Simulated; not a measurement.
**LiC2: which structure is lowest**

Aim: relax 2 candidate structures of LiC2 by the same steps and rank them by energy.

Computed with an electronic-structure code (DFT PBE, scalar-relativistic, plane waves, PAW, unless a step's input says otherwise).

4 further runs of the same task are left out: 1 that didn't finish, 3 set aside as unsound or not needed.

**1. Starting point**

It takes space group Immm (No. 71, orthorhombic). Conventional cell: a = 2.377 Å, b = 3.296 Å, c = 7.097 Å, α = 90.00°, β = 90.00°, γ = 90.00°. Li (site symmetry mmm) is surrounded by 10 C at 2.35 to 2.37 Å and 2 Li at 2.38 Å. C (site symmetry mm2) is surrounded by 5 Li at 2.35 to 2.37 Å and 7 C at 2.36 to 2.38 Å.

Structure file:

```
CELL_PARAMETERS angstrom
-1.18846 1.64823 3.54865
1.18846 -1.64823 3.54865
1.18846 1.64823 -3.54865
ATOMIC_POSITIONS crystal
Li 0.00000 0.00000 0.00000
C 0.33400 0.33400 0.00000
C 0.66600 0.66600 0.00000
```

This is candidate A: VNi2 type (Immm, No. 71).

**2. A first look at the start (candidate A)**

Contents of input.yaml:

```yaml
crystal:
  lattice:
    - [-1.1884562418, 1.6482341548, 3.5486495286]
    - [1.1884562418, -1.6482341548, 3.5486495286]
    - [1.1884562418, 1.6482341548, -3.5486495286]
  atoms:
    - { symbol: Li, position: [0.0, 0.0, 0.0] }
    - { symbol: C, position: [0.334, 0.334, 0.0] }
    - { symbol: C, position: [0.666, 0.666, 0.0] }
basis:
  ecutwfc: 420
kpoints:
  mp_grid: { grid: [10, 10, 10] }
hamiltonian:
  xc: pbe
scf:
  occupations: { method: gaussian, width: 0.1 }
  lower_state_search: "off"
output:
  forces: true
  stress: true
  eigenvalues: true
```

Run with:

```sh
$ dft run input.yaml --threads 1 --pin off --max-ram 2560MiB --backend cpu --events-out ev --progress --plain --runs-dir out
```

The program printed, cut to the lines that bear on the results:

```text
Warning: RAYON_NUM_THREADS=1 ignored (pool sized by the plan → 1); use --threads N
[...]
Pseudopotentials: kind: paw
Pseudopotential: Li, paw, valence charge 3, recommended cutoff 420 eV (normal), Li.paw
Pseudopotential: C, paw, valence charge 4, recommended cutoff 420 eV (normal), C.paw
Functional definition: PBE
[...]
Crystal: 3 atoms, lattice volume = 27.805 Å³
Basis set: ecut = 420 eV, 529 PW (Γ), FFT grids on a1+a3, a2+a3, a3, exchange–correlation on 48×32×60 points (8 copies of the dense FFT grid, shifted against one another)
Bands: 10, of which v1, the nominal top of the filled ones, is band 6 counted from 1 (5 counted from 0)
Symmetry: 8 space group operations
[...]
SCF converged after 6 iterations
Free energy (F): -699.032928 eV
[...]
E sigma→0 (E₀):  -699.030397 eV
Entropy (-TS):   -0.005061 eV (-1.687 meV/atom)
Fermi energy:    5.926178 eV
[...]
--- Forces (eV/Å), atoms counted from 1 ---
  atom   1  Li     0.00000000     0.00000000     0.00000000
  atom   2  C      0.00000000     0.00000000    -1.04622232
  atom   3  C      0.00000000     0.00000000     1.04622232
[...]
--- Stress (GPa, compression-positive) ---
       -7.507928       0.000000       0.000000
        0.000000     -18.564185       0.000000
        0.000000       0.000000     -16.986894
  P = ⅓ Tr σ = -14.3530 GPa (-143.530 kbar)
--- Band table (eV; the first three rows and the last of 171) ---
  k-point 0: bands = ["-39.5280", "-8.1190", "-0.5397", "2.4140", "3.5597", "6.4965", "6.7691", "9.4565", "11.1393", "15.5846"]
[...]
```

Run time: 2.9 s. Hardware: 1 thread of Arm Neoverse V1, shared host; peak memory 0.31 GiB.

Read-out: pressure -14.4 GPa, largest force 1.05 eV/Å, gap on this mesh none (metal). Stress or forces are large, so a loose relaxation on a coarse mesh comes first.

**3. Rough relaxation on the coarse mesh (candidate A)**

Changes to input.yaml since step 2:

```diff
@@ -12,3 +12,3 @@
 kpoints:
-  mp_grid: { grid: [10, 10, 10] }
+  mp_grid: { grid: [8, 8, 8] }
 hamiltonian:
@@ -22 +22,6 @@
   eigenvalues: true
+relax:
+  adjacent_minimum: "off"
+  f_tol: 0.04
+  max_steps: 70
+  cell: { stress_tol: 0.4 }
```

Run with:

```sh
$ dft run input.yaml --threads 1 --pin off --max-ram 2560MiB --backend cpu --events-out ev --progress --plain --runs-dir out
```

The program printed:

```text
Warning: RAYON_NUM_THREADS=1 ignored (pool sized by the plan → 1); use --threads N
basis.fft_grid_basis auto: the FFT boxes are laid along the combinations [[1, 0, 1], [0, 1, 1], [0, 0, 1]] of the cell's own vectors, 3.296, 2.377 and 4.089 Å long. The dense box has 24×16×30 points. Along the cell's own vectors, as sized, it would have 30×30×30, 2.34 times as many. Of the 8 symmetry operations that the crystal satisfies within crystal.symmetry.tolerance (time reversal apart; of a slab, those that keep its plane) the dense box along the cell's own vectors carries 8, and the one as laid loses 6 of those. basis.fft_grid_basis: typed keeps the cell's own vectors: state it where this run's energies or levels are differenced outside the engine with another run's, or held beside a run that keeps those vectors.
Engine: dft, aarch64-unknown-linux-gnu
[... 4 set-up lines as earlier in the session ...]
  parameter kappa = 0.804
  parameter beta = 0.06672455060314922
  exchange = pbe_x(kappa = kappa, mu = beta*pi^2/3)
  correlation = pbe_c(beta = beta)
Crystal: 3 atoms, lattice volume = 27.805 Å³
Basis set: ecut = 420 eV, 529 PW (Γ), FFT grids on a1+a3, a2+a3, a3, exchange–correlation on 48×32×60 points (8 copies of the dense FFT grid, shifted against one another)
Bands: 10, of which v1, the nominal top of the filled ones, is band 6 counted from 1 (5 counted from 0)
[... 1 set-up line as earlier in the session ...]
Space group: Immm (ITA 71), of the structure as read, at distance tolerance 3.0e-5 Å
k-points: 95 of 512
Non-local potential: Li, projectors of the file, l = 0: 3, l = 1: 2, l = 2: 1
Non-local potential: C, projectors of the file, l = 0: 2, l = 1: 2, l = 2: 1
PAW form: soft (Blöchl's): semilocal exchange-correlation on the pseudo side does not see the compensation charge
PAW one-centre angular grid: Li, 110 points (default); XC on 64 Gauss nodes
PAW one-centre angular grid: C, 110 points (default); XC on 64 Gauss nodes
Initial density: superposition of atomic densities (neutral atoms: chi_scale 0, normalization atom), corrected by the library's trained network
Initial wavefunctions: pseudopotential atomic-orbital guess
Functional: x = pbe(κ = 0.804, μ = 0.2195149727645171), c = pbe(β = 0.06672455060314922)
SCF iter   1: F=—  HF=-699.058939 eV  |F-HF|=—  |Δ(HF+E_count)|=         —  Δρ=4.04e-3  dr2=2.37e-3  ethr=1.77e-3  ⟨swp⟩=4.2  Hψ=5258  notcnv=0
preconditioner: auto → none  [metal: Δε(μ)=0.031 eV  Ē_g=9.791 eV  σ=0.100 eV  W_gap=0.17  n_scr=6 (ndim 8)  ℏωp=21.1 eV  f_vac=0.000  D(μ)=0.78/eV (n_scr^D=6)  sad-step TF]
SCF iter   2: F=—  HF=-699.058284 eV  |F-HF|=—  |Δ(HF+E_count)|=   6.55e-4  Δρ=2.10e-3  dr2=6.91e-4  ethr=2.16e-5  ⟨swp⟩=1.0  Hψ=1710  notcnv=0
SCF iter   3: F=—  HF=-699.058344 eV  |F-HF|=—  |Δ(HF+E_count)|=   6.02e-5  Δρ=5.02e-4  dr2=7.61e-5  ethr=6.29e-6  ⟨swp⟩=2.0  Hψ=1326  notcnv=0
SCF iter   4: F=—  HF=-699.058309 eV  |F-HF|=—  |Δ(HF+E_count)|=   3.53e-5  Δρ=1.66e-4  dr2=1.06e-5  ethr=6.92e-7  ⟨swp⟩=2.0  Hψ=1216  notcnv=0
SCF iter   5: F=—  HF=-699.058306 eV  |F-HF|=—  |Δ(HF+E_count)|=   2.33e-6  Δρ=6.11e-5  dr2=1.32e-6  ethr=9.67e-8  ⟨swp⟩=2.2  Hψ=1311  notcnv=0
SCF iter   6: F=—  HF=-699.058306 eV  |F-HF|=—  |Δ(HF+E_count)|=   3.53e-7  Δρ=2.41e-5  dr2=1.90e-7  ethr=1.20e-8  ⟨swp⟩=2.2  Hψ=1180  notcnv=0
SCF iter   7: F=-699.058306 eV  HF=-699.058306 eV  |F-HF|=1.92e-9  |Δ(HF+E_count)|=   6.91e-8  Δρ=3.25e-6  dr2=3.34e-9  ethr=9.09e-10  ⟨swp⟩=4.1  Hψ=2840  notcnv=0
SCF 1 converged in 7 iterations: F = -699.058306 eV  dr2 = 3.34e-9
relax step   1: F+E_penalty+E_count = -699.05830607 eV  Δ(F+E_penalty+E_count) = +0.000e0 eV  max|allowed force component| = 1.196e0 eV/Å  Δτ_max = 0.0000 Å  P = -14.859 GPa  Ω = 27.805 Å³  (7 SCF iters, dr2 threshold 1.00e-7 eV, accepted)
Crystal: 3 atoms, lattice volume = 25.500 Å³
Basis set: ecut = 420 eV, 497 PW (Γ), FFT grids on a1+a3, a2+a3, a3, exchange–correlation on 48×32×60 points (8 copies of the dense FFT grid, shifted against one another)
Initial density: handed on by an earlier stage of this run
Initial wavefunctions: those handed on with the density
iter 1 solved again at ethr=2.98e-4 eV; its pass at ethr=3.10e-3 eV (dr2=3.28e-2 eV) is discarded
SCF iter   1: F=—  HF=-699.548381 eV  |F-HF|=—  |Δ(HF+E_count)|=         —  Δρ=1.46e-2  dr2=3.29e-2  ethr=2.98e-4  ⟨swp⟩=1.0  Hψ=6850  notcnv=0
preconditioner: auto → none  [metal: Δε(μ)=0.016 eV  Ē_g=10.487 eV  σ=0.100 eV  W_gap=0.09  n_scr=6 (ndim 8)  ℏωp=22.1 eV  f_vac=0.000  D(μ)=0.83/eV (n_scr^D=6)]
SCF iter   2: F=—  HF=-699.539521 eV  |F-HF|=—  |Δ(HF+E_count)|=   8.86e-3  Δρ=4.79e-3  dr2=2.94e-3  ethr=2.98e-4  ⟨swp⟩=2.3  Hψ=1297  notcnv=0
SCF iter   3: F=—  HF=-699.539082 eV  |F-HF|=—  |Δ(HF+E_count)|=   4.39e-4  Δρ=1.55e-3  dr2=2.65e-4  ethr=2.67e-5  ⟨swp⟩=1.1  Hψ=988  notcnv=0
SCF iter   4: F=—  HF=-699.539091 eV  |F-HF|=—  |Δ(HF+E_count)|=   8.56e-6  Δρ=1.84e-4  dr2=3.98e-6  ethr=2.41e-6  ⟨swp⟩=1.9  Hψ=1215  notcnv=0
iter 5 did not close the SCF: its close was put off for the readings that it lacked (scf_convergence_deferred on its scf_iter line)
SCF iter   5: F=-699.539092 eV  HF=-699.539092 eV  |F-HF|=3.51e-9  |Δ(HF+E_count)|=   1.04e-6  Δρ=1.00e-5  dr2=1.63e-8  ethr=3.62e-8  ⟨swp⟩=2.0  Hψ=1373  notcnv=0
SCF iter   6: F=-699.539092 eV  HF=-699.539092 eV  |F-HF|=2.15e-10  |Δ(HF+E_count)|=   6.97e-9  Δρ=1.99e-6  dr2=3.99e-10  ethr=1.48e-10  ⟨swp⟩=1.9  Hψ=2800  notcnv=0
SCF 2 converged in 6 iterations: F = -699.539092 eV  dr2 = 3.99e-10
relax step   2: F+E_penalty+E_count = -699.53909165 eV  Δ(F+E_penalty+E_count) = -4.808e-1 eV  max|allowed force component| = 1.467e0 eV/Å  Δτ_max = 0.0818 Å  P = -10.003 GPa  Ω = 25.500 Å³  energy of the carried Pulay correction = +4.465e-3 eV  (6 SCF iters, dr2 threshold 3.00e-7 eV, accepted)
Crystal: 3 atoms, lattice volume = 23.768 Å³
Basis set: ecut = 420 eV, 461 PW (Γ), FFT grids on a1+a3, a2+a3, a3, exchange–correlation on 48×32×60 points (8 copies of the dense FFT grid, shifted against one another)
iter 1 solved again at ethr=2.72e-4 eV; its pass at ethr=3.10e-3 eV (dr2=2.99e-2 eV) is discarded
SCF iter   1: F=—  HF=-700.054167 eV  |F-HF|=—  |Δ(HF+E_count)|=         —  Δρ=1.47e-2  dr2=2.99e-2  ethr=2.72e-4  ⟨swp⟩=1.0  Hψ=6912  notcnv=0
preconditioner: auto → none  [metal: Δε(μ)=0.030 eV  Ē_g=11.320 eV  σ=0.100 eV  W_gap=0.17  n_scr=6 (ndim 8)  ℏωp=22.8 eV  f_vac=0.000  D(μ)=1.01/eV (n_scr^D=6)]
SCF iter   2: F=—  HF=-700.045904 eV  |F-HF|=—  |Δ(HF+E_count)|=   8.26e-3  Δρ=4.53e-3  dr2=2.29e-3  ethr=2.72e-4  ⟨swp⟩=2.6  Hψ=1343  notcnv=0
SCF iter   3: F=—  HF=-700.045646 eV  |F-HF|=—  |Δ(HF+E_count)|=   2.57e-4  Δρ=1.57e-3  dr2=2.13e-4  ethr=2.09e-5  ⟨swp⟩=2.0  Hψ=1347  notcnv=0
SCF iter   4: F=—  HF=-700.045687 eV  |F-HF|=—  |Δ(HF+E_count)|=   4.10e-5  Δρ=2.15e-4  dr2=3.51e-6  ethr=1.93e-6  ⟨swp⟩=2.0  Hψ=1357  notcnv=0
iter 5 did not close the SCF: its close was put off for the readings that it lacked (scf_convergence_deferred on its scf_iter line)
SCF iter   5: F=-700.045689 eV  HF=-700.045689 eV  |F-HF|=1.11e-8  |Δ(HF+E_count)|=   2.11e-6  Δρ=1.30e-5  dr2=1.44e-8  ethr=3.20e-8  ⟨swp⟩=2.0  Hψ=1371  notcnv=0
SCF iter   6: F=-700.045689 eV  HF=-700.045689 eV  |F-HF|=1.16e-10  |Δ(HF+E_count)|=   1.24e-8  Δρ=1.47e-6  dr2=1.74e-10  ethr=1.30e-10  ⟨swp⟩=1.6  Hψ=2802  notcnv=0
SCF 3 converged in 6 iterations: F = -700.045689 eV  dr2 = 1.74e-10
relax step   3: F+E_penalty+E_count = -700.04568928 eV  Δ(F+E_penalty+E_count) = -5.066e-1 eV  max|allowed force component| = 1.402e0 eV/Å  Δτ_max = 0.0928 Å  P = -7.502 GPa  Ω = 23.768 Å³  energy of the carried Pulay correction = +8.086e-3 eV  (6 SCF iters, dr2 threshold 3.00e-7 eV, accepted)
[... from here on, the SCF cycles and remarks between the steps are left out ...]
relax step   4: F+E_penalty+E_count = -700.60915008 eV  Δ(F+E_penalty+E_count) = -5.635e-1 eV  max|allowed force component| = 1.033e0 eV/Å  Δτ_max = 0.0805 Å  P = -7.226 GPa  Ω = 22.437 Å³  energy of the carried Pulay correction = +1.104e-2 eV  (6 SCF iters, dr2 threshold 3.00e-7 eV, accepted)
relax step   5: F+E_penalty+E_count = -701.10627336 eV  Δ(F+E_penalty+E_count) = -4.971e-1 eV  max|allowed force component| = 9.780e-1 eV/Å  Δτ_max = 0.0691 Å  P = -2.042 GPa  Ω = 21.229 Å³  energy of the carried Pulay correction = +1.386e-2 eV  (6 SCF iters, dr2 threshold 3.00e-7 eV, accepted)
relax step   6: F+E_penalty+E_count = -701.59816386 eV  Δ(F+E_penalty+E_count) = -4.919e-1 eV  max|allowed force component| = 5.453e-1 eV/Å  Δτ_max = 0.0599 Å  P = +3.967 GPa  Ω = 20.518 Å³  energy of the carried Pulay correction = +1.558e-2 eV  (6 SCF iters, dr2 threshold 3.00e-7 eV, accepted)
relax step   7: F+E_penalty+E_count = -701.80021074 eV  Δ(F+E_penalty+E_count) = -2.020e-1 eV  max|allowed force component| = 1.443e-1 eV/Å  Δτ_max = 0.0523 Å  P = +12.278 GPa  Ω = 20.197 Å³  energy of the carried Pulay correction = +1.638e-2 eV  (6 SCF iters, dr2 threshold 3.00e-7 eV, accepted)
relax step   8: F+E_penalty+E_count = -701.87978703 eV  Δ(F+E_penalty+E_count) = -7.958e-2 eV  max|allowed force component| = 7.914e-1 eV/Å  Δτ_max = 0.0307 Å  P = +0.489 GPa  Ω = 21.551 Å³  energy of the carried Pulay correction = +1.309e-2 eV  (6 SCF iters, dr2 threshold 3.00e-7 eV, accepted)
relax step   9: F+E_penalty+E_count = -701.91862744 eV  Δ(F+E_penalty+E_count) = -3.884e-2 eV  max|allowed force component| = 2.304e-1 eV/Å  Δτ_max = 0.0383 Å  P = +2.568 GPa  Ω = 21.532 Å³  energy of the carried Pulay correction = +1.314e-2 eV  (6 SCF iters, dr2 threshold 3.00e-7 eV, accepted)
relax step  10: F+E_penalty+E_count = -701.92723959 eV  Δ(F+E_penalty+E_count) = -8.612e-3 eV  max|allowed force component| = 1.272e-1 eV/Å  Δτ_max = 0.0177 Å  P = +0.124 GPa  Ω = 22.031 Å³  energy of the carried Pulay correction = +1.197e-2 eV  (6 SCF iters, dr2 threshold 3.00e-7 eV, accepted)
relax step  11: F+E_penalty+E_count = -701.92966105 eV  Δ(F+E_penalty+E_count) = -2.421e-3 eV  max|allowed force component| = 4.334e-3 eV/Å  Δτ_max = 0.0161 Å  P = +0.270 GPa  Ω = 22.141 Å³  energy of the carried Pulay correction = +1.172e-2 eV  (6 SCF iters, dr2 threshold 3.00e-7 eV, accepted)
relax step  12: F+E_penalty+E_count = -701.92965143 eV  Δ(F+E_penalty+E_count) = +9.618e-6 eV  max|allowed force component| = 1.385e-3 eV/Å  Δτ_max = 0.0000 Å  P = +0.009 GPa  Ω = 22.169 Å³  energy of the carried Pulay correction = +1.165e-2 eV  (6 SCF iters, dr2 threshold 3.00e-7 eV, accepted)
relax step  13: F+E_penalty+E_count = -701.93094166 eV  Δ(F+E_penalty+E_count) = -1.290e-3 eV  max|allowed force component| = 2.391e-3 eV/Å  Δτ_max = 0.0000 Å  P = +0.136 GPa  Ω = 22.169 Å³  stress off target by 5.81e-1 GPa  SCF on the basis re-selected at this cell (its energy is not comparable with the rows above)  (6 SCF iters)
relax step  14: F+E_penalty+E_count = -701.93090684 eV  Δ(F+E_penalty+E_count) = +3.482e-5 eV  max|allowed force component| = 2.661e-3 eV/Å  Δτ_max = 0.0006 Å  P = +0.010 GPa  Ω = 22.204 Å³  energy of the carried Pulay correction = -1.065e-4 eV  (6 SCF iters, dr2 threshold 3.00e-7 eV, accepted)
iter 1 solved again at ethr=4.62e-8 eV; its pass at ethr=3.10e-3 eV (dr2=5.09e-6 eV) is discarded
SCF iter   1: F=—  HF=-701.930945 eV  |F-HF|=—  |Δ(HF+E_count)|=         —  Δρ=9.02e-6  dr2=2.33e-9  ethr=4.62e-8  ⟨swp⟩=3.2  Hψ=7832  notcnv=0
preconditioner: auto → none  [metal: Δε(μ)=0.094 eV  Ē_g=13.862 eV  σ=0.100 eV  W_gap=0.47  n_scr=2 (ndim 8)  ℏωp=23.6 eV  f_vac=0.000  D(μ)=1.17/eV (n_scr^D=10)]
SCF iter   2: F=—  HF=-701.930980 eV  |F-HF|=—  |Δ(HF+E_count)|=   3.50e-5  Δρ=4.56e-6  dr2=6.21e-10  ethr=2.12e-11  ⟨swp⟩=2.8  Hψ=1588  notcnv=0
iter 3 did not close the SCF: its close was put off for the readings that it lacked (scf_convergence_deferred on its scf_iter line)
SCF iter   3: F=-701.930980 eV  HF=-701.930980 eV  |F-HF|=3.52e-10  |Δ(HF+E_count)|=   3.87e-9  Δρ=1.30e-6  dr2=5.61e-11  ethr=5.64e-12  ⟨swp⟩=2.1  Hψ=1384  notcnv=0
iter 4 did not close the SCF: its close was put off for the readings that it lacked (scf_convergence_deferred on its scf_iter line)
SCF iter   4: F=-701.930980 eV  HF=-701.930980 eV  |F-HF|=7.05e-12  |Δ(HF+E_count)|=  3.65e-10  Δρ=1.80e-7  dr2=1.21e-12  ethr=1.00e-12  ⟨swp⟩=2.7  Hψ=1362  notcnv=0
iter 5 did not close the SCF: its close was put off for the readings that it lacked (scf_convergence_deferred on its scf_iter line)
SCF iter   5: F=-701.930980 eV  HF=-701.930980 eV  |F-HF|=3.41e-13  |Δ(HF+E_count)|=  7.16e-12  Δρ=4.99e-8  dr2=1.59e-13  ethr=1.00e-12  ⟨swp⟩=1.0  Hψ=950  notcnv=0
iter 6 did not close the SCF: its close was put off for the readings that it lacked (scf_convergence_deferred on its scf_iter line)
SCF iter   6: F=-701.930980 eV  HF=-701.930980 eV  |F-HF|=3.41e-13  |Δ(HF+E_count)|=  2.27e-13  Δρ=1.59e-8  dr2=1.55e-14  ethr=1.00e-12  ⟨swp⟩=1.0  Hψ=950  notcnv=0
SCF iter   7: F=-701.930980 eV  HF=-701.930980 eV  |F-HF|=2.27e-13  |Δ(HF+E_count)|=  3.41e-13  Δρ=6.83e-9  dr2=3.06e-15  ethr=1.00e-12  ⟨swp⟩=1.0  Hψ=2280  notcnv=0
SCF 15 converged in 7 iterations: F = -701.930980 eV  dr2 = 3.06e-15
relax step  15: F+E_penalty+E_count = -701.93098029 eV  Δ(F+E_penalty+E_count) = -7.345e-5 eV  max|allowed force component| = 2.696e-3 eV/Å  Δτ_max = 0.0000 Å  P = +0.016 GPa  Ω = 22.204 Å³  stress off target by 2.17e-1 GPa  SCF on the basis re-selected at this cell (its energy is not comparable with the rows above)  (7 SCF iters)
basis re-selected at this cell: Δ(F+E_penalty+E_count) = -7.345e-5 eV, ΔP = +0.006 GPa vs the last step (what re-selecting the basis moved, of the pressure what is left beyond the Pulay correction that the steps carried, after the strain that the cell walked since its last selection, with what the two solves' SCF thresholds leave and, on support functions, any second-order correction that the steps lacked; it is no measure of the basis error at this ecutwfc). This SCF's stress stands 2.17e-1 GPa from its target on what of the cell is left free (relax.cell.stress_tol is 4.00e-1 GPa) and its largest allowed force component is 2.70e-3 eV/Å (relax.f_tol is 4.00e-2 eV/Å): within both
SCF converged after 7 iterations
Free energy (F): -701.930980 eV
Harris-Foulkes:  -701.930980 eV  (|F-HF|=2.27e-13)
Internal energy: -701.925111 eV  (E = F + TS)
E sigma→0 (E₀):  -701.928046 eV
Entropy (-TS):   -0.005869 eV (-1.956 meV/atom)
Fermi energy:    8.912679 eV
--- Per-component energies (eV) ---
  E_band       = -61.947032
  E_kinetic    = 195.770700
  E_local      = -278.860647  (includes V_loc(G=0)·N_el)
  E_nonlocal   = 20.941403
  E_hartree    = 78.358064
  E_xc         = -106.565312
  E_vxc        = -132.691744  (∫ρ·V_xc dr)
  E_paw        = -217.736694  (= ΣΔE_a)
  E_vpaw       = -23.822892  (= ΣTr[D̂ρ^β])
  E_aug_tail   = 0.000020  (compensation charges beyond the density's cutoff)
  E_ewald      = -393.832645
  E_smearing   = -0.005869  (= −TS)
  E_closure    = -0.000000  (closes the sum)
  Σ components = -701.930980   (vs F -701.930980, Δ=0.00e0)
--- Forces (eV/Å), atoms counted from 1 ---
  atom   1  Li     0.00000000     0.00000000     0.00000000
  atom   2  C     -0.00000000     0.00000000     0.00269618
  atom   3  C      0.00000000    -0.00000000    -0.00269618
  max |Σ_I F_I| component: 4.34e-19 eV/Å
--- Stress (GPa, compression-positive) ---
       -0.204676       0.000000       0.000000
        0.000000       0.216617      -0.000000
        0.000000      -0.000000       0.035112
  P = ⅓ Tr σ = 0.0157 GPa (0.157 kbar)
--- Band table (eV; the first three rows and the last of 95) ---
  k-point 0: bands = ["-37.6742", "-9.6913", "1.3308", "6.0209", "6.0353", "9.1859", "13.1395", "16.8544", "20.9466", "20.9476"]
  k-point 1: bands = ["-37.6524", "-9.0675", "2.0294", "4.5449", "4.8325", "9.1648", "15.0859", "15.7208", "18.3649", "19.3725"]
  k-point 2: bands = ["-37.6013", "-7.2001", "2.0024", "2.9572", "4.1065", "9.0241", "12.2335", "14.5222", "15.9439", "18.8940"]
  k-point 94: bands = ["-37.6728", "-9.6864", "0.5231", "5.9585", "5.9731", "12.9325", "14.0166", "16.1884", "18.2796", "20.8862"]
--- Relaxed structure (13 steps of the walk, 13 accepted, 2 SCFs on fresh bases) ---
  F+E_penalty+E_count = -701.93098029 eV   max|allowed force component| = 2.696e-3 eV/Å   (the final SCF, on the basis selected at the relaxed cell)
  cell:  # Å, volume = 22.2038 Å³
    - [-1.2056909931260216, 1.2051377444844151, 3.8202710811859366]
    - [1.2056909931260216, -1.2051377444844151, 3.8202710811859366]
    - [1.2056909931260216, 1.2051377444844151, -3.8202710811859366]
  atoms:
    - { symbol: Li, position: [-3.258936415099079e-19, -3.258936415099079e-19, -9.737339901911228e-36] }
    - { symbol: C, position: [0.26658555821788943, 0.26658555821788943, -9.737339901911228e-36] }
    - { symbol: C, position: [0.7334144417821108, 0.7334144417821108, 1.9474679803822458e-35] }
```

Wall time 29 s (1 thread of Arm Neoverse V1, shared host); peak memory 0.31 GiB.

Step by step:

| step | E - E(step 1) (eV/cell) | largest force component (eV/Å) | pressure (GPa) | volume (Å³) |
| --- | --- | --- | --- | --- |
| 1 | 0.0000 | 1.1960 | -14.86 | 27.81 |
| 2 | -0.4808 | 1.4670 | -10.00 | 25.50 |
| 3 | -0.9874 | 1.4024 | -7.50 | 23.77 |
| 4 | -1.5508 | 1.0332 | -7.23 | 22.44 |
| 5 | -2.0480 | 0.9780 | -2.04 | 21.23 |
| 6 | -2.5399 | 0.5453 | 3.97 | 20.52 |
| 7 | -2.7419 | 0.1443 | 12.28 | 20.20 |
| 8 | -2.8215 | 0.7914 | 0.49 | 21.55 |
| 9 | -2.8603 | 0.2304 | 2.57 | 21.53 |
| 10 | -2.8689 | 0.1272 | 0.12 | 22.03 |
| 11 | -2.8714 | 0.0043 | 0.27 | 22.14 |
| 12 | -2.8713 | 0.0014 | 0.01 | 22.17 |
| 13 | -2.8726 | 0.0024 | 0.14 | 22.17 |
| 14 | -2.8726 | 0.0027 | 0.01 | 22.20 |
| 15 | -2.8727 | 0.0027 | 0.02 | 22.20 |

Step 1 is the start. Steps 13, 15 each repeat the geometry before them on a plane-wave basis chosen anew, so the energy can jump there without any move.

Lengths and angles in the start's conventional setting:

|  | before | after | change |
| --- | --- | --- | --- |
| a (Å) | 2.377 | 2.411 | +1.5 % |
| b (Å) | 3.296 | 2.410 | -26.9 % |
| c (Å) | 7.097 | 7.641 | +7.7 % |
| volume (Å³/atom) | 9.27 | 7.40 | -20.1 % |
| shortest distance (Å) | 2.349 | 1.723 | -26.6 % |
| space group (0.01 Å) | Immm | I4/mmm | changed |

Forces and stress were held to the start's 8 operations: a distortion of lower symmetry was not tested.

(Part 1 of 4 ends here.)
